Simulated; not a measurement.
**ThAs2 (UAs2 type): an atom of As hops into a vacancy**

Aim: the barrier for As4 to jump 3.70 Å into the empty As site beside it, in a 2×1×1 supercell of ThAs2 (UAs2 type) with one As atom removed. Both ends are relaxed, then joined by a climbing-image band.

All numbers below are computed with an electronic-structure code (DFT PBE, scalar-relativistic, plane waves, PAW).

6 further runs of the same task are left out: 6 set aside as unsound or not needed.

## Step 1: The structure to begin with

The cell holds 11 atoms (As7Th4): a = 8.259 Å, b = 4.130 Å, c = 8.534 Å, α = 90.00°, β = 90.00°, γ = 90.00°.

The empty site lies at (0.00, 2.06, 3.07) Å, and As4 starts at (0.00, 0.00, 0.00) Å.

Coordinates:

```xyz
11
Lattice="8.2591 0.0000 0.0000 0.0000 4.1295 0.0000 0.0000 0.0000 8.5345" Properties=species:S:1:pos:R:3 pbc="T T T"
Th    2.0648    0.0000    2.4112
Th    0.0000    2.0648    6.1233
As    2.0648    0.0000    5.4656
As    0.0000    0.0000    0.0000
As    2.0648    2.0648    0.0000
Th    6.1943    0.0000    2.4112
Th    4.1295    2.0648    6.1233
As    6.1943    0.0000    5.4656
As    4.1295    2.0648    3.0688
As    4.1295    0.0000    0.0000
As    6.1943    2.0648    0.0000
```

The cell is a 2×1×1 repeat of the one that an earlier session relaxed at this level (24.256 Å³/atom, 0.00 GPa).

## Step 2: The perfect supercell

File input.yaml:

```yaml
crystal:
  lattice:
    - [8.2590546214, 0.0, 0.0]
    - [0.0, 4.1295273107, 0.0]
    - [0.0, 0.0, 8.5344733348]
  atoms:
    - { symbol: Th, position: [0.25, 0.0, 0.2825235888] }
    - { symbol: Th, position: [0.0, 0.5, 0.7174764112] }
    - { symbol: As, position: [0.25, 0.0, 0.6404180251] }
    - { symbol: As, position: [0.0, 0.5, 0.3595819749] }
    - { symbol: As, position: [0.0, 0.0, 0.0] }
    - { symbol: As, position: [0.25, 0.5, 0.0] }
    - { symbol: Th, position: [0.75, 0.0, 0.2825235888] }
    - { symbol: Th, position: [0.5, 0.5, 0.7174764112] }
    - { symbol: As, position: [0.75, 0.0, 0.6404180251] }
    - { symbol: As, position: [0.5, 0.5, 0.3595819749] }
    - { symbol: As, position: [0.5, 0.0, 0.0] }
    - { symbol: As, position: [0.75, 0.5, 0.0] }
basis:
  ecutwfc: 420
  ecutrho_ratio: 4
kpoints:
  mp_grid: { grid: [2, 4, 2] }
hamiltonian:
  xc: pbe
scf:
  occupations: { method: gaussian, width: 0.05 }
output:
  forces: true
  stress: true
  eigenvalues: true
```

On the command line:

```bash
dft run input.yaml --threads 8 --pin off --max-ram 12288MiB --backend cpu --events-out ev --progress --plain --runs-dir out
```

The log of the run, cut to the lines that bear on the results:

```text
Warning: RAYON_NUM_THREADS=8 ignored (pool sized by the plan → 8); use --threads N
[...]
Pseudopotentials: kind: paw
Pseudopotential: Th, paw, valence charge 12, recommended cutoff 420 eV (normal), Th.paw
Pseudopotential: As, paw, valence charge 15, recommended cutoff 420 eV (normal), As.paw
Functional definition: PBE
[...]
Crystal: 12 atoms, lattice volume = 291.077 Å³
Basis set: ecut = 420 eV, 5659 PW (Γ), exchange–correlation on 120×60×120 points (8 copies of the dense FFT grid, shifted against one another)
Bands: 101, of which v1, the nominal top of the filled ones, is band 84 counted from 1 (83 counted from 0)
Symmetry: 16 space group operations
Space group: P4/nmm (ITA 129), of the structure as read, at distance tolerance 6.6e-5 Å
k-points: 12 of 16
[...]
SCF iter   1: F=—  HF=-91796.454306 eV  |F-HF|=—  |Δ(HF+E_count)|=         —  Δρ=5.80e-3  dr2=5.14e-2  ethr=1.77e-3  ⟨swp⟩=5.4  Hψ=4212  notcnv=0  defer=10
[...]
SCF iter   9: F=-91796.473933 eV  HF=-91796.473933 eV  |F-HF|=4.22e-10  |Δ(HF+E_count)|=   6.60e-8  Δρ=1.46e-6  dr2=1.05e-8  ethr=5.95e-11  ⟨swp⟩=4.0  Hψ=3866  notcnv=0
[...]
SCF converged after 9 iterations
Free energy (F): -91796.473933 eV
[...]
E sigma→0 (E₀):  -91796.467551 eV
Entropy (-TS):   -0.012763 eV (-1.064 meV/atom)
Fermi energy:    12.763805 eV
[...]
--- Forces (eV/Å), atoms counted from 1 ---
  atom   1  Th    -0.00000000    -0.00000000    -0.03957080
  atom   2  Th    -0.00000000     0.00000000     0.03957080
  atom   3  As     0.00000000     0.00000000     0.03307564
  atom   4  As     0.00000000     0.00000000    -0.03307564
  atom   5  As     0.00000000     0.00000000    -0.00000002
  atom   6  As     0.00000000     0.00000000     0.00000002
  atom   7  Th     0.00000000     0.00000000    -0.03957080
  atom   8  Th    -0.00000000     0.00000000     0.03957080
[...]
--- Stress (GPa, compression-positive) ---
       -0.481546      -0.000000       0.000000
        0.000000      -0.481546       0.000000
        0.000000       0.000000      -0.388200
  P = ⅓ Tr σ = -0.4504 GPa (-4.504 kbar)
--- Band table (eV; the first three rows and the last of 12) ---
[...]
```

Run time: 3 s. Hardware: 8 threads of Arm Neoverse V2, shared host; peak memory 1.6 GiB.

Result: volume 24.256 Å³/atom, pressure -0.45 GPa, a metal on this mesh.

## Step 3: Relaxing the first end

Edit input.yaml of step 2 so:

```diff
@@ -9,3 +9,2 @@
     - { symbol: As, position: [0.25, 0.0, 0.6404180251] }
-    - { symbol: As, position: [0.0, 0.5, 0.3595819749] }
     - { symbol: As, position: [0.0, 0.0, 0.0] }
@@ -31 +30,4 @@
   eigenvalues: true
+relax:
+  f_tol: 0.03
+  max_steps: 30
```

On the command line:

```bash
dft run input.yaml --threads 8 --pin off --max-ram 12288MiB --backend cpu --events-out ev --progress --plain --runs-dir out
```

The log of the run, cut to the lines that bear on the results:

```text
Warning: output.stress: scf.convergence.dr2_threshold = 1e-7 eV (the SCF's general default) is looser than the 1.1e-9 eV advised for a printed stress (1e-10 eV for each atom of the cell: 11). What an SCF threshold leaves in a stress goes as its square root, and in the free energy as the [...]
Warning: RAYON_NUM_THREADS=8 ignored (pool sized by the plan → 8); use --threads N
[...]
Pseudopotentials: kind: paw
Pseudopotential: Th, paw, valence charge 12, recommended cutoff 420 eV (normal), Th.paw
Pseudopotential: As, paw, valence charge 15, recommended cutoff 420 eV (normal), As.paw
Functional definition: PBE
[...]
Crystal: 11 atoms, lattice volume = 291.077 Å³
Basis set: ecut = 420 eV, 5659 PW (Γ), exchange–correlation on 120×60×120 points (8 copies of the dense FFT grid, shifted against one another)
Bands: 92, of which v1, the nominal top of the filled ones, is band 77 counted from 1 (76 counted from 0)
Symmetry: 4 space group operations
Space group: Pmm2 (ITA 25), of the structure as read, at distance tolerance 6.6e-5 Å
k-points: 12 of 16
[...]
SCF iter   1: F=—  HF=-86937.945551 eV  |F-HF|=—  |Δ(HF+E_count)|=         —  Δρ=5.71e-3  dr2=1.16e-1  ethr=1.77e-3  ⟨swp⟩=6.1  Hψ=4058  notcnv=0  defer=2
[...]
relax step   1: F+E_penalty+E_count = -86937.95477512 eV  Δ(F+E_penalty+E_count) = +0.000e0 eV  max|allowed force component| = 6.716e-1 eV/Å  Δτ_max = 0.0000 Å  (6 SCF iters, dr2 threshold 2.25e-5 eV, accepted)
[...]
relax step   3: F+E_penalty+E_count = -86938.17952283 eV  Δ(F+E_penalty+E_count) = -9.075e-2 eV  max|allowed force component| = 1.001e-1 eV/Å  Δτ_max = 0.0805 Å  (7 SCF iters, dr2 threshold 2.32e-5 eV, accepted)
[...]
relax step   4: F+E_penalty+E_count = -86938.18383691 eV  Δ(F+E_penalty+E_count) = -4.314e-3 eV  max|allowed force component| = 2.882e-2 eV/Å  Δτ_max = 0.0196 Å  (8 SCF iters, accepted)
SCF converged after 8 iterations
Free energy (F): -86938.183837 eV
[...]
```

## Step 4: More of the same log: one As removed, atoms relaxed

Output, continued, cut to the lines that bear on the results:

```text
E sigma→0 (E₀):  -86938.176214 eV
Entropy (-TS):   -0.015245 eV (-1.386 meV/atom)
Fermi energy:    12.145545 eV
[...]
--- Forces (eV/Å), atoms counted from 1 ---
  atom   1  Th     0.01644985     0.00000000     0.00355788
  atom   2  Th     0.00000000     0.00000000    -0.00185267
  atom   3  As     0.00539804     0.00000000     0.00597581
  atom   4  As     0.00000000     0.00000000    -0.02882964
  atom   5  As     0.00534051     0.00000000     0.00921416
  atom   6  Th    -0.01644985     0.00000000     0.00355788
  atom   7  Th     0.00000000     0.00000000    -0.01253000
  atom   8  As    -0.00539804     0.00000000     0.00597581
[...]
--- Stress (GPa, compression-positive) ---
       -1.441466       0.000000       0.000000
        0.000000      -1.863747       0.000000
        0.000000       0.000000      -1.492499
  P = ⅓ Tr σ = -1.5992 GPa (-15.992 kbar)
[...]
  F+E_penalty+E_count = -86938.18383691 eV   max|allowed force component| = 2.882e-2 eV/Å
  atoms:
    - { symbol: Th, position: [0.2606198538479798, 0.0, 0.27735175888934643] }
    - { symbol: Th, position: [-1.0979310745611954e-19, 0.49999999999999994, 0.7305009511573134] }
    - { symbol: As, position: [0.241899752129409, 0.0, 0.627864687245281] }
    - { symbol: As, position: [-1.0979310745611954e-19, 0.0, 0.011741613102699389] }
    - { symbol: As, position: [0.24770424903969387, 0.49999999999999994, 0.005295256475215327] }
    - { symbol: Th, position: [0.73938014615202, 0.0, 0.27735175888934643] }
    - { symbol: Th, position: [0.49999999999999994, 0.49999999999999994, 0.717520686121369] }
    - { symbol: As, position: [0.758100247870591, 0.0, 0.627864687245281] }
    - { symbol: As, position: [0.49999999999999994, 0.49999999999999994, 0.36067841695657127] }
    - { symbol: As, position: [0.49999999999999994, 0.0, -0.0010470474576388742] }
    - { symbol: As, position: [0.7522957509603061, 0.49999999999999994, 0.005295256475215325] }
```

Wall time 15 s (8 threads of Arm Neoverse V2, shared host); peak memory 1.2 GiB.

Relaxation path:

```tsv
step	energy from step 1 (eV/cell)	largest force component (eV/Å)
1	0.0000	0.6716
2	-0.1340	0.6092
3	-0.2247	0.1001
4	-0.2291	0.0288
```

Step 1 is the start.

The largest move, 0.13 Å, is shared by several atoms, As8 among them.

## Step 5: Relaxing the second end

As4 now sits on the site that was empty.

Edit input.yaml of step 3 so:

```diff
@@ -9,3 +9,3 @@
     - { symbol: As, position: [0.25, 0.0, 0.6404180251] }
-    - { symbol: As, position: [0.0, 0.0, 0.0] }
+    - { symbol: As, position: [0.0, 0.5, 0.3595819749] }
     - { symbol: As, position: [0.25, 0.5, 0.0] }
```

On the command line:

```bash
dft run input.yaml --threads 8 --pin off --max-ram 12288MiB --backend cpu --events-out ev --progress --plain --runs-dir out
```

The log of the run, cut to the lines that bear on the results:

```text
Warning: output.stress: scf.convergence.dr2_threshold = 1e-7 eV (the SCF's general default) is looser than the 1.1e-9 eV advised for a printed stress (1e-10 eV for each atom of the cell: 11). What an SCF threshold leaves in a stress goes as its square root, and in the free energy as the [...]
Warning: RAYON_NUM_THREADS=8 ignored (pool sized by the plan → 8); use --threads N
[...]
Pseudopotentials: kind: paw
Pseudopotential: Th, paw, valence charge 12, recommended cutoff 420 eV (normal), Th.paw
Pseudopotential: As, paw, valence charge 15, recommended cutoff 420 eV (normal), As.paw
Functional definition: PBE
[...]
Crystal: 11 atoms, lattice volume = 291.077 Å³
Basis set: ecut = 420 eV, 5659 PW (Γ), exchange–correlation on 120×60×120 points (8 copies of the dense FFT grid, shifted against one another)
Bands: 92, of which v1, the nominal top of the filled ones, is band 77 counted from 1 (76 counted from 0)
Symmetry: 4 space group operations
Space group: Pmm2 (ITA 25), of the structure as read, at distance tolerance 6.6e-5 Å
k-points: 12 of 16
[...]
SCF iter   1: F=—  HF=-86938.816462 eV  |F-HF|=—  |Δ(HF+E_count)|=         —  Δρ=5.94e-3  dr2=1.35e-1  ethr=1.77e-3  ⟨swp⟩=6.0  Hψ=4050  notcnv=0  defer=3
[...]
relax step   1: F+E_penalty+E_count = -86938.82383735 eV  Δ(F+E_penalty+E_count) = +0.000e0 eV  max|allowed force component| = 3.988e-1 eV/Å  Δτ_max = 0.0000 Å  (7 SCF iters, dr2 threshold 2.25e-5 eV, accepted)
[...]
relax step   3: F+E_penalty+E_count = -86938.87524327 eV  Δ(F+E_penalty+E_count) = -5.141e-2 eV  max|allowed force component| = 1.063e-1 eV/Å  Δτ_max = 0.0670 Å  (9 SCF iters, accepted)
[...]
relax step   4: F+E_penalty+E_count = -86938.87801995 eV  Δ(F+E_penalty+E_count) = -2.777e-3 eV  max|allowed force component| = 8.074e-3 eV/Å  Δτ_max = 0.0235 Å  (7 SCF iters, accepted)
SCF converged after 7 iterations
Free energy (F): -86938.878020 eV
[...]
```

## Step 6: The output, continued: one As removed and a neighbour moved into its place, atoms relaxed

The log, continued, cut to the lines that bear on the results:

```text
[...]
E sigma→0 (E₀):  -86938.874371 eV
Entropy (-TS):   -0.007298 eV (-0.663 meV/atom)
Fermi energy:    11.605183 eV
[...]
--- Forces (eV/Å), atoms counted from 1 ---
  atom   1  Th    -0.00640352     0.00000000     0.00161506
  atom   2  Th     0.00000000     0.00000000    -0.00375706
  atom   3  As    -0.00030534     0.00000000    -0.00131745
  atom   4  As     0.00000000     0.00000000    -0.00534451
  atom   5  As    -0.00807355     0.00000000    -0.00060315
  atom   6  Th     0.00640352     0.00000000     0.00161506
  atom   7  Th     0.00000000     0.00000000    -0.00068027
  atom   8  As     0.00030534     0.00000000    -0.00131745
[...]
--- Stress (GPa, compression-positive) ---
        0.328675       0.000000       0.000000
        0.000000      -0.654392       0.000000
        0.000000       0.000000      -2.526722
  P = ⅓ Tr σ = -0.9508 GPa (-9.508 kbar)
[...]
  F+E_penalty+E_count = -86938.87801995 eV   max|allowed force component| = 8.074e-3 eV/Å
  atoms:
    - { symbol: Th, position: [0.2523677473153686, 0.0, 0.2809544463093544] }
    - { symbol: Th, position: [0.0, 0.49999999999999994, 0.7204262606704568] }
    - { symbol: As, position: [0.24609517322718577, 0.0, 0.6433268958653298] }
    - { symbol: As, position: [0.0, 0.49999999999999994, 0.35650458536448676] }
    - { symbol: As, position: [0.26094710039859204, 0.49999999999999994, -0.00017781082690346354] }
    - { symbol: Th, position: [0.7476322526846313, 0.0, 0.2809544463093544] }
    - { symbol: Th, position: [0.49999999999999994, 0.49999999999999994, 0.7172824480360376] }
    - { symbol: As, position: [0.7539048267728142, 0.0, 0.6433268958653298] }
    - { symbol: As, position: [0.49999999999999994, 0.49999999999999994, 0.35884203202234893] }
    - { symbol: As, position: [0.49999999999999994, 0.0, -0.0012623887888920599] }
    - { symbol: As, position: [0.7390528996014079, 0.49999999999999994, -0.0001778108269034635] }
```

It took 15 s on 8 threads of Arm Neoverse V2, shared host; peak memory 1.2 GiB.

Relaxation path:

```tsv
step	energy from step 1 (eV/cell)	largest force component (eV/Å)
1	0.0000	0.3988
2x	0.0242	0.8377
3	-0.0514	0.1063
4	-0.0542	0.0081
```

Step 1 is the start. 1 step was tried and not accepted (marked x).

The largest move, 0.09 Å, is shared by several atoms, As11 among them.

(Continued in part 2 of 2.)
